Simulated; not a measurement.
# Rn⁴⁺ in [Hg] 6p1 7s1: an all-electron calculation

Aim: the levels, the sizes of the orbitals and the parts of the energy of the radon ion Rn4+.

Method: scalar-relativistic Kohn-Sham, exchange-only LDA, spin-polarised, spherical densities, finite nucleus; open shells are filled with parallel spins first. Code: a radial shooting solver on a logarithmic mesh, Libxc functionals.

## (1) The system

- element: radon (Z = 86)
- charge: +4
- electrons: 82
- configuration: [Hg] 6p1 7s1
- nuclear rms radius: 5.6915 fm

Outer shells as boxes (Hund's rule):

Rn⁴⁺
```
[Hg] core
6p [↑ ][  ][  ]
7s [↑ ]
```

In the logs a row gives level, spin channel, occupation and eigenvalue; Etot, Ekin, Encl (electron-nucleus), Eh (Hartree) and Exc are energies, all in hartree; err is the last residual, it the number of iterations.

## (2) Self-consistent calculation

Settings of this run:

```text
Z 86
configuration [Hg] 6p1 7s1 6d0 7p0
relativity scalar-relativistic
functional lda,
spin polarised
nucleus finite rms 5.6915 fm
c 137.035999084
```

Standard output:

```text
1s      1   1.0000       -3620.63344587
2s      1   1.0000        -660.81698982
2p      1   3.0000        -561.09914960
3s      1   1.0000        -163.34297314
3p      1   3.0000        -135.13330699
3d      1   5.0000        -107.98729099
4s      1   1.0000         -40.20262769
4p      1   3.0000         -30.95957898
4d      1   5.0000         -20.77999983
4f      1   7.0000          -9.67688493
5s      1   1.0000          -9.10399825
5p      1   3.0000          -6.39002332
5d      1   5.0000          -3.38337086
6s      1   1.0000          -2.37841108
6p      1   1.0000          -1.73856535
7s      1   1.0000          -1.01166733
6d      1   0.0000          -1.06472535
7p      1   0.0000          -0.80333372
1s      2   1.0000       -3620.63165699
2s      2   1.0000        -660.81612172
2p      2   3.0000        -561.09800681
3s      2   1.0000        -163.34190478
3p      2   3.0000        -135.13216771
3d      2   5.0000        -107.98624318
4s      2   1.0000         -40.20092764
4p      2   3.0000         -30.95771551
4d      2   5.0000         -20.77795137
4f      2   7.0000          -9.67470287
5s      2   1.0000          -9.09930709
5p      2   3.0000          -6.38410849
5d      2   5.0000          -3.37106415
6s      2   1.0000          -2.32964346
6p      2   0.0000          -1.67234519
7s      2   0.0000          -0.90987173
6d      2   0.0000          -0.97210969
7p      2   0.0000          -0.71078479
Etot -23521.874460265593
Ekin 26953.219711680802
Encl -58878.46240677331
Eh 8800.12587880625
Exc -396.75764397933517
err 7.38120878559527e-09
it 15
```

## (3) Radial structure

From the orbitals of this run (lengths in bohr):

```tsv
level	occupation	energy (eV)	<r>	outermost maximum (interpolated)	90 % within	nodes
1s up	1	-98522	0.01505	0.00914	0.0277	0
1s down	1	-98522	0.01505	0.00914	0.0277	0
2s up	1	-17981.7	0.06330	0.0535	0.0986	1
2s down	1	-17981.7	0.06330	0.0535	0.0986	1
2p up	3	-15268.3	0.05801	0.0449	0.0948	0
2p down	3	-15268.3	0.05801	0.0449	0.0948	0
3s up	1	-4444.8	0.1633	0.151	0.240	2
3s down	1	-4444.8	0.1633	0.151	0.240	2
3p up	3	-3677.2	0.1660	0.152	0.248	1
3p down	3	-3677.1	0.1660	0.152	0.248	1
3d up	5	-2938.5	0.1506	0.124	0.233	0
3d down	5	-2938.5	0.1506	0.124	0.233	0
4s up	1	-1094.0	0.3570	0.338	0.511	3
4s down	1	-1093.9	0.3570	0.338	0.511	3
4p up	3	-842.45	0.3819	0.358	0.552	2
4p down	3	-842.40	0.3819	0.358	0.552	2
4d up	5	-565.45	0.3990	0.362	0.592	1
4d down	5	-565.40	0.3990	0.362	0.592	1
4f up	7	-263.32	0.4071	0.320	0.639	0
4f down	7	-263.26	0.4071	0.320	0.639	0
5s up	1	-247.73	0.7680	0.719	1.09	4
5s down	1	-247.60	0.7678	0.719	1.09	4
5p up	3	-173.88	0.8692	0.800	1.24	3
5p down	3	-173.72	0.8685	0.800	1.24	3
5d up	5	-92.066	1.066	0.934	1.57	2
5d down	5	-91.731	1.062	0.933	1.56	2
6s up	1	-64.720	1.734	1.60	2.45	5
6s down	1	-63.393	1.716	1.59	2.42	5
6p up	1	-47.309	2.071	1.89	2.95	4
6p down	0	-45.507	2.038	1.87	2.89	4
6d up	0	-28.973	2.802	2.55	4.00	3
7s up	1	-27.529	3.471	3.38	4.82	6
6d down	0	-26.452	2.754	2.50	3.96	3
7s down	0	-24.759	3.497	3.35	4.89	6
7p up	0	-21.860	4.031	3.97	5.60	5
7p down	0	-19.341	4.177	4.01	5.84	5
```

Radial density 4πr²ρ:

```tsv
r (bohr)	4πr²ρ (e/bohr)
0.000796	11.29
0.00127	21.49
0.00203	39.28
0.00323	65.66
0.00517	97.65
0.00823	119.8
0.0132	116.4
0.0210	108.4
0.0334	143.7
0.0535	160.9
0.0851	130.4
0.136	155.6
0.217	93.56
0.348	106.8
0.553	43.92
0.880	26.96
1.41	9.060
2.24	1.734
3.60	0.5100
5.72	0.04023
```

Slater integrals of the outer shells (eV):

```tsv
integral	shells	value
F0	7s, 7s	7.028
F0	7s, 6p	8.265
G1	7s, 6p	1.030
F0	7s, 6s	8.536
G0	7s, 6s	0.523
F0	7s, 5d	9.074
G2	7s, 5d	0.534
F0	7s, 6d	7.653
G2	7s, 6d	2.704
F0	6p, 6p	11.811
```

X-ray form factor f at sin θ/λ (1/Å): 0.05: 81.10, 0.15: 75.58, 0.25: 68.41, 0.4: 57.73, 0.6: 46.51, 1: 32.35, 1.5: 21.62.

## (4) Results

```
                        quantity                   value
                    total energy     -23521.8745 hartree
exchange-correlation share of it                  1.69 %
                            −T/E                  1.1459
          highest occupied level       7s up, -27.529 eV
    most extended occupied level  7s up, <r> = 3.47 bohr
 radius at density 0.001 e/bohr³               4.42 bohr
    maxima of the radial density                       4
```

7 principal shells are occupied and 4 maxima appear in the radial density; where shells overlap, one shows as a shoulder or not at all. Relativity lifts −T/E to 1.146. This is not the tabulated ground configuration, so its levels and sizes aren't those of the ground state, and no measured value stands beside it.

Run time: the run behind this needed 0.3 s (wall time) on one thread (processor not recorded).
